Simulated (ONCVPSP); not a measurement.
**Cobalt: generating and testing an ONCV potential**

Do these settings give a usable potential? It is generated, then checked for transferability, scattering, ghosts and hardness.

The numbers are computed with ONCVPSP 4.0.1.1 (patched build) (PBE, scalar-relativistic, spin-unpolarised reference atom).

## Step 1: Starting point

Typed settings, in words:

```json
{"element": "cobalt (Co, Z = 27)", "type": "optimised norm-conserving Vanderbilt (ONCV)", "frozen core": "[Ne]", "valence charge": "17", "reference configuration": "3s2 3p6 3d7 4s2", "partial waves": "3s+4s: rc 1.45 bohr, ncon 3, nbas 6, qcut 9.9 1/bohr, 2 projectors; 3p: rc 1.10 bohr, ncon 4, nbas 7, qcut 15 1/bohr, 3 projectors, debl 2.3 Ha; 3d: rc 0.90 bohr, ncon 3, nbas 8, qcut 16.1 1/bohr, 2 projectors, debl 3.1 Ha", "local potential": "polynomial inside 0.80 bohr (lpopt 5, dvloc0 0 Ha)", "core correction": "polynomial model core, fcfact 0.35"}
```

An earlier all-electron run gives the scale for the radii.

All-electron outer shells of the reference configuration (PBE, scalar-relativistic, ld1.x):

| shell | level (eV) | outermost node (bohr) | outermost maximum (bohr) |
| --- | --- | --- | --- |
| 2p | -769.94 | – | 0.17 |
| 3s | -102.40 | 0.31 | 0.66 |
| 3p | -65.64 | 0.28 | 0.68 |
| 3d | -8.20 | – | 0.66 |
| 4s | -5.47 | 0.96 | 2.32 |
| 4p | -1.28 | 1.05 | 3.25 |

## Step 2: Generating the potential

Input file Co.dat:

```
# ATOM AND REFERENCE CONFIGURATION
# atsym  z   nc   nv     iexc    psfile
  Co 27.00    3    4        4      upf
#
#   n    l    f
    1    0    2.00
    2    0    2.00
    2    1    6.00
    3    0    2.00
    3    1    6.00
    3    2    7.00
    4    0    2.00
#
# PSEUDOPOTENTIAL AND OPTIMIZATION
# lmax
    2
#
#   l,   rc,      ep,       ncon, nbas, qcut
    0    1.45    0.00    3    6    9.90
    1    1.10    0.00    4    7   15.00
    2    0.90    0.00    3    8   16.10
#
# LOCAL POTENTIAL
# lloc, lpopt,  rc(5),   dvloc0
    4    5    0.80    0.00
#
# VANDERBILT-KLEINMAN-BYLANDER PROJECTORs
# l, nproj, debl
    0    2    4.00
    1    3    2.30
    2    2    3.10
#
# MODEL CORE CHARGE
# icmod, fcfact, rcfact
    1    0.35    0.00
#
# LOG DERIVATIVE ANALYSIS
# epsh1, epsh2, depsh
   -5.00    5.00    0.04
#
# OUTPUT GRID
# rlmax, drl
    6.00    0.01
#
# TEST CONFIGURATIONS
# ncnf
    4
# nvcnf
#   n    l    f
    4
    3    0    2.00
    3    1    6.00
    3    2    7.00
    4    0    1.00
#
    4
    3    0    2.00
    3    1    6.00
    3    2    7.00
    4    0    0.00
#
    4
    3    0    2.00
    3    1    6.00
    3    2    6.00
    4    0    0.00
#
    4
    3    0    1.00
    3    1    6.00
    3    2    7.00
    4    0    2.00
#
```

Started as:

```console
$ oncvpsp.x < Co.dat > Co.out
```

The output, Co.out (without the consistency checks and plot data):

```text
ONCVPSP  (Optimized Norm-Conservinng Vanderbilt PSeudopotential)
scalar-relativistic version 4.0.1.1, modified

#   n    l    f        energy (Ha)
    1    0    2.00    -2.7904129E+02
    2    0    2.00    -3.3037771E+01
    2    1    6.00    -2.8294827E+01
    3    0    2.00    -3.7633027E+00
    3    1    6.00    -2.4121014E+00
    3    2    7.00    -3.0149814E-01
    4    0    2.00    -2.0102196E-01

Reference configufation results
  iterations    28
  all-electron total energy (Ha)   -1.39314596D+03

Begin loop to  construct optimized pseudo wave functions
and semi-local pseudopoentials for all angular momenta

Calculating optimized projector #   1

 for l=   0

    Fraction of norm inside rc  0.974372
    Optimizing pswf for qcut=   9.89 a_B^-1,  ecut=  48.90 Ha
    Residual kinetic energy error=  7.76D-08 Ha

    Energy error per electron        Cutoff
         Ha          eV             Ha
         0.01000     0.27211       10.43
         0.00100     0.02721       25.58
         0.00010     0.00272       33.18
         0.00001     0.00027       38.51

Calculating optimized projector #   2

 for l=   0

    Fraction of norm inside rc  0.060545
    Optimizing pswf for qcut=   9.89 a_B^-1,  ecut=  48.90 Ha
    Residual kinetic energy error=  3.09D-08 Ha

    Energy error per electron        Cutoff
         Ha          eV             Ha
         0.01000     0.27211        7.65
         0.00100     0.02721       20.55
         0.00010     0.00272       30.74
         0.00001     0.00027       37.43

WARNING wellstate: negative energy specified for n= 4 l=  1
WARNING scattering state with energy  0.25000000
WARNING will be used for the first projector

   Wellstate for l =  1  n =  4
     eigenvalue =   0.2500
     asymptotic potential =   0.7500
     half-point radius =  3.2180

   Wellstate for l =  1  n =  5
     eigenvalue =   2.5500
     asymptotic potential =   3.0500
     half-point radius =  2.6502

Calculating optimized projector #   1

 for l=   1

    Fraction of norm inside rc  0.823714
    Optimizing pswf for qcut=  15.00 a_B^-1,  ecut= 112.45 Ha
    Residual kinetic energy error=  5.79D-08 Ha

    Energy error per electron        Cutoff
         Ha          eV             Ha
         0.01000     0.27211       28.46
         0.00100     0.02721       35.81
         0.00010     0.00272       60.17
         0.00001     0.00027       78.77

Calculating optimized projector #   2

 for l=   1

    Fraction of norm inside rc  0.046158
    Optimizing pswf for qcut=  15.00 a_B^-1,  ecut= 112.45 Ha
    Residual kinetic energy error=  3.52D-09 Ha

    Energy error per electron        Cutoff
         Ha          eV             Ha
         0.01000     0.27211       21.85
         0.00100     0.02721       30.23
         0.00010     0.00272       38.35
         0.00001     0.00027       70.30

Calculating optimized projector #   3

 for l=   1

    Fraction of norm inside rc  0.051004
    Optimizing pswf for qcut=  15.00 a_B^-1,  ecut= 112.45 Ha
    Residual kinetic energy error=  8.76D-09 Ha

    Energy error per electron        Cutoff
         Ha          eV             Ha
         0.01000     0.27211       24.91
         0.00100     0.02721       32.73
         0.00010     0.00272       55.27
         0.00001     0.00027       77.88

   Wellstate for l =  2  n =  5
     eigenvalue =   2.7985
     asymptotic potential =   3.2985
     half-point radius =  2.9152

Calculating optimized projector #   1

 for l=   2

    Fraction of norm inside rc  0.487729
    Optimizing pswf for qcut=  16.10 a_B^-1,  ecut= 129.59 Ha
    Residual kinetic energy error=  4.56D-06 Ha

    Energy error per electron        Cutoff
         Ha          eV             Ha
         0.01000     0.27211       82.72
         0.00100     0.02721      100.22
         0.00010     0.00272      113.60
         0.00001     0.00027      124.89

Calculating optimized projector #   2

 for l=   2

    Fraction of norm inside rc  0.060870
    Optimizing pswf for qcut=  16.10 a_B^-1,  ecut= 129.59 Ha
    Residual kinetic energy error=  3.88D-06 Ha

    Energy error per electron        Cutoff
         Ha          eV             Ha
         0.01000     0.27211       76.05
         0.00100     0.02721       96.71
         0.00010     0.00272      112.61
         0.00001     0.00027      124.64

Construct Vanderbilt / Kleinmman-Bylander projectors

B matrix Hermiticity error, ll=   0
   1   2    3.5085E-04

  Orthonormal projector coefficients  1.4810E+01  2.2373E+00

B matrix Hermiticity error, ll=   1
   1   2    3.1071E-04
   1   3   -6.4258E-04
   2   3    1.0079E-04

  Orthonormal projector coefficients  1.1013E+01  2.5410E+00  2.7098E-01

B matrix Hermiticity error, ll=   2
   1   2   -3.4243E-04

  Orthonormal projector coefficients -1.3943E+01 -3.1480E+00

Model core correction analysis
  based on d2Exc/dn_idn_j

d2excae - all-electron derivatives

   -4.332222D-02   -4.002242D-02   -2.839346D-02   -1.504543D-03
   -4.005832D-02   -3.820937D-02   -2.765013D-02   -1.413613D-03
   -2.861244D-02   -2.788008D-02   -2.335809D-02   -1.179544D-03
   -1.783012D-03   -1.783969D-03   -1.655518D-03   -2.124555D-04

d2excps - pseudofunction derivatives with no core correction

   -5.136714D-02   -4.057448D-02   -3.113253D-02   -2.170739D-03
   -4.061129D-02   -3.923840D-02   -3.067379D-02   -1.429293D-03
   -3.135202D-02   -3.090360D-02   -2.531855D-02   -1.289940D-03
   -2.449321D-03   -1.799576D-03   -1.765881D-03   -2.559156D-04

rms 2nd derivative error    2.554897E-03

Polynomial model core charge

d2excps - pseudofunction derivatives with core correction

   -3.887139D-02   -3.763035D-02   -2.935239D-02   -1.345626D-03
   -3.766594D-02   -3.814315D-02   -2.976974D-02   -1.227645D-03
   -2.957102D-02   -2.999958D-02   -2.450420D-02   -1.170436D-03
   -1.624006D-03   -1.597921D-03   -1.646370D-03   -2.019699D-04

rms 2nd derivative error    1.649182E-03

Pseudoatom total energy -146.178494

Diagnostic tests using Vanderbilt-Kleinman-Bylander pseudopotentials
  1 or more projectors used as specified by nproj input data

   l    rcore       rmatch      e in        delta e   norm test  slope test

   0   1.4527869   1.4968967  -3.7633027   0.0000046   1.0002044   1.0001806
   0   1.4527869   1.4968967  -0.2010220   0.0000041   1.0000343   1.0000200

   1   1.1033030   1.1368017  -2.4121014  -0.0000077   1.0001761   1.0002041
   1   1.1033030   1.1368017   0.2500000   0.0000404   1.0003915   1.0003915
   1   1.1033030   1.1368017   2.5500000   0.0001461   1.0004561   1.0004561

   2   0.9002507   0.9275842  -0.3014981  -0.0000290   1.0001067   0.9999999
   2   0.9002507   0.9275842   2.7985019  -0.0000289   1.0004244   1.0004244

 Testing for bound ghosts
   n   l    E NL Schr. Eq   E Basis Diag.   E Cutoff

   1   0       -3.763298       -3.763290     61.12
   2   0       -0.201018       -0.117290     61.12

   2   1       -2.412109       -2.411908    249.02

   3   2       -0.301527       -0.258214    424.24

 Testing for highly-localized positive-energy ghosts
       l    <radius>/rc     E Basis Diag.   E Cutoff

Test configuration 0

   n   l     f        eae           eps        diff
   1   0  2.0000 -279.04129361
   2   0  2.0000  -33.03777093
   2   1  6.0000  -28.29482653
   3   0  2.0000   -3.76330270   -3.76329807    4.62D-06
   3   1  6.0000   -2.41210144   -2.41210917   -7.73D-06
   3   2  7.0000   -0.30149814   -0.30152713   -2.90D-05
   4   0  2.0000   -0.20102196   -0.20101786    4.10D-06

    Total energies and differences
      AE_ref= -1.39314596D+03  AE_tst= -1.39314596D+03  dif=  0.00D+00
      PS_ref= -1.46178494D+02  PS_tst= -1.46178494D+02  dif=  1.65D-12
      PSP excitation error= -1.65D-12

Test configuration 1

   n   l     f        eae           eps        diff
   1   0  2.0000 -279.36759378
   2   0  2.0000  -33.35691557
   2   1  6.0000  -28.61456758
   3   0  2.0000   -4.08745788   -4.08729500    1.63D-04
   3   1  6.0000   -2.73676600   -2.73667148    9.45D-05
   3   2  7.0000   -0.62324404   -0.62336067   -1.17D-04
   4   0  1.0000   -0.46903058   -0.46899862    3.20D-05

    Total energies and differences
      AE_ref= -1.39314596D+03  AE_tst= -1.39281409D+03  dif=  3.32D-01
      PS_ref= -1.46178494D+02  PS_tst= -1.45846608D+02  dif=  3.32D-01
      PSP excitation error= -1.79D-05

Test configuration 2

   n   l     f        eae           eps        diff
   1   0  2.0000 -279.74961545
   2   0  2.0000  -33.72818336
   2   1  6.0000  -28.98672406
   3   0  2.0000   -4.46431717   -4.46410926    2.08D-04
   3   1  6.0000   -3.11384592   -3.11365144    1.94D-04
   3   2  7.0000   -0.99457889   -0.99486027   -2.81D-04

    Total energies and differences
      AE_ref= -1.39314596D+03  AE_tst= -1.39219723D+03  dif=  9.49D-01
      PS_ref= -1.46178494D+02  PS_tst= -1.45229745D+02  dif=  9.49D-01
      PSP excitation error= -2.38D-05

Test configuration 3

   n   l     f        eae           eps        diff
   1   0  2.0000 -280.48161099
   2   0  2.0000  -34.48219464
   2   1  6.0000  -29.73874515
   3   0  2.0000   -5.17238321   -5.17536369   -2.98D-03
   3   1  6.0000   -3.81319088   -3.81369411   -5.03D-04
   3   2  6.0000   -1.65982375   -1.65981703    6.72D-06

    Total energies and differences
      AE_ref= -1.39314596D+03  AE_tst= -1.39087905D+03  dif=  2.27D+00
      PS_ref= -1.46178494D+02  PS_tst= -1.43911295D+02  dif=  2.27D+00
      PSP excitation error= -2.88D-04

Test configuration 4

   n   l     f        eae           eps        diff
   1   0  2.0000 -279.82367258
   2   0  2.0000  -33.72602282
   2   1  6.0000  -28.99104359
   3   0  1.0000   -4.38331476   -4.39636651   -1.31D-02
   3   1  6.0000   -3.02415054   -3.02645469   -2.30D-03
   3   2  7.0000   -0.87496171   -0.87813177   -3.17D-03
   4   0  2.0000   -0.53787769   -0.53801608   -1.38D-04

    Total energies and differences
      AE_ref= -1.39314596D+03  AE_tst= -1.38908507D+03  dif=  4.06D+00
      PS_ref= -1.46178494D+02  PS_tst= -1.42110753D+02  dif=  4.07D+00
      PSP excitation error= -6.86D-03
```

It took 4.7 s on 1 thread of Neoverse-V1, shared host.

The projector energies used in the p channel were -2.412, 0.250, 2.550 Ha; the program set a typed value aside.

Partial waves on a coarse radial grid (AE all-electron, PS pseudo):

```
r (bohr)    3p AE   3p PS
   0.072  -0.4352  0.0366
   0.145  -0.6206  0.1430
   0.217  -0.3822  0.3023
   0.290   0.0366  0.4968
   0.362   0.4482  0.6962
   0.435   0.7819  0.8813
   0.507   1.0081  1.0274
   0.580   1.1392  1.1263
   0.652   1.1904  1.1722
   0.725   1.1843  1.1709
   0.798   1.1385  1.1314
   0.870   1.0689  1.0660
   0.942   0.9861  0.9853
   1.015   0.8965  0.8962
   1.088   0.8064  0.8062
   1.160   0.7205  0.7204
   1.232   0.6397  0.6396
   1.305   0.5640  0.5639
   1.378   0.4950  0.4949
   1.450   0.4338  0.4337
   1.522   0.3790  0.3790
   1.595   0.3297  0.3297
   1.668   0.2862  0.2861
   1.740   0.2485  0.2484
   1.812   0.2154  0.2154
   1.885   0.1862  0.1861
```

Densities times 4π (e/bohr³); a dash where the program caps the true core:

```
r (bohr)  pseudo valence  true core  model core
   0.072           17.21          –         480
   0.217           33.56          –       327.3
   0.362           57.22      82.96       80.03
   0.507           58.22      7.977       7.977
   0.652           41.74     0.7178      0.7178
   0.798           25.37    0.06183     0.06183
   0.942           14.47   0.005547    0.005547
   1.088           7.931  0.0004867   0.0004867
   1.232           4.427  4.479e-05   4.479e-05
   1.378           2.549  4.018e-06   4.018e-06
   1.522           1.566  3.611e-07   3.611e-07
   1.668           1.016          0           0
   1.812          0.7038          0           0
```

## Step 3: The configuration tests of the same run

The tests as a table, with energies relative to 3s2 3p6 3d7 4s2.

| valence configuration | charge | ΔE all-electron (eV) | error AE − PS (meV) |
| --- | --- | --- | --- |
| 3s2 3p6 3d7 4s1 | +1 | 9.031 | -0.5 |
| 3s2 3p6 3d7 4s0 | +2 | 25.816 | -0.6 |
| 3s2 3p6 3d6 4s0 | +3 | 61.686 | -7.8 |
| 3s1 3p6 3d7 4s2 | +1 | 110.502 | -187 |

## Step 4: Does it scatter like the atom?

Taken from the files of the generation run. The phase is arctan(r·R′/R) of the radial function R, unwrapped, with energies in Ha. A pole is an energy at which the radial function vanishes at the test radius. The pseudo phase is shifted by a multiple of π to meet the all-electron one at the reference energy. Levels narrower than the energy grid can be missing from the poles. The last column is the largest difference on the grid between −0.5 and +0.5 Ha.

```tsv
channel	radius (bohr)	reference (Ha)	poles AE	poles PS	window around the reference with phases within 0.05 rad (Ha)	largest difference near zero (rad)
s	1.47	-0.20	-3.48	-3.48	the whole range	0.000
p	1.12	-2.41	-0.66	-0.66	the whole range	0.000
d	0.91	-0.30	3.30	3.30	the whole range	0.000
```

Phases (rad) along the scan:

```
E (Ha)    s AE    s PS    d AE    d PS
 -4.96   1.087   1.087   0.933   0.934
 -4.48   0.795   0.795   0.864   0.864
 -4.00  -0.823  -0.823   0.773   0.773
 -3.52  -1.548  -1.548   0.653   0.653
 -3.04  -1.713  -1.713   0.492   0.492
 -2.56  -1.802  -1.802   0.275   0.275
 -2.08  -1.874  -1.874  -0.002  -0.002
 -1.60  -1.949  -1.949  -0.314  -0.314
 -1.12  -2.041  -2.042  -0.609  -0.609
 -0.64  -2.170  -2.170  -0.850  -0.850
 -0.16  -2.369  -2.369  -1.033  -1.033
  0.32  -2.699  -2.699  -1.169  -1.169
  0.80  -3.193  -3.194  -1.273  -1.273
  1.28  -3.697  -3.699  -1.354  -1.354
  1.76  -4.038  -4.040  -1.419  -1.419
  2.24  -4.242  -4.244  -1.474  -1.474
  2.72  -4.369  -4.371  -1.521  -1.521
  3.20  -4.455  -4.457  -1.563  -1.563
  3.68  -4.516  -4.519  -1.601  -1.601
  4.16  -4.563  -4.567  -1.637  -1.637
  4.64  -4.600  -4.605  -1.672  -1.672
```

## Step 5: Plane-wave cutoff and ghosts

From the same output: the cutoffs (Ha) at which the residual kinetic energy of the hardest occupied pseudo-wave falls to 1 and 0.1 mHa per electron are 100 Ha and 114 Ha.

The program's own ghost test: no bound ghost flagged; no localised positive-energy state flagged.

Cutoff (Ha) at which the first wave of each channel reaches a given error (Ha per electron):

```
  error     s     p      d
1.0e-02  10.4  28.5   82.7
3.2e-03  20.0  32.2   92.2
1.0e-03  25.6  35.8  100.2
3.2e-04  29.6  39.8  106.8
1.0e-04  33.2  60.2  113.6
3.2e-05  36.1  70.7  119.0
1.0e-05  38.5  78.8  124.9
```

## Step 6: Outcome

| quantity | value |
| --- | --- |
| cutoffs for 1 and 0.1 mHa per electron, occupied waves | 100 Ha and 114 Ha |
| bound ghosts | none found |
| GHOST(+) flags | none at low energy |
| largest test error (AE − PS) | -187 meV, for 3s1 3p6 3d7 4s2 |
| largest phase difference near zero energy, channels read | 0.000 rad |
| rms error of d²Exc/dn², without and with the model core | 2.55 and 1.65 mHa |
| projector energies reset by the program | p: -2.412, 0.250, 2.550 Ha |

In words: By total energies transferability is fair for so large an energy: the largest error is 187 meV on 110.5 eV, for 3s1 3p6 3d7 4s2. That test lies far up in energy; among those under 40 eV, nearer to bonding, the largest error is 0.6 meV. The potential is very hard: the looser tolerance needs 100 Ha. At the looser tolerance the 3d wave is the slowest; 3p needs 36 Ha. No bound ghost shows below the valence levels. Near zero energy the phases of the channels with partial waves agree within 0.001 rad. These are tests on the free atom; a crystal test is still owed.
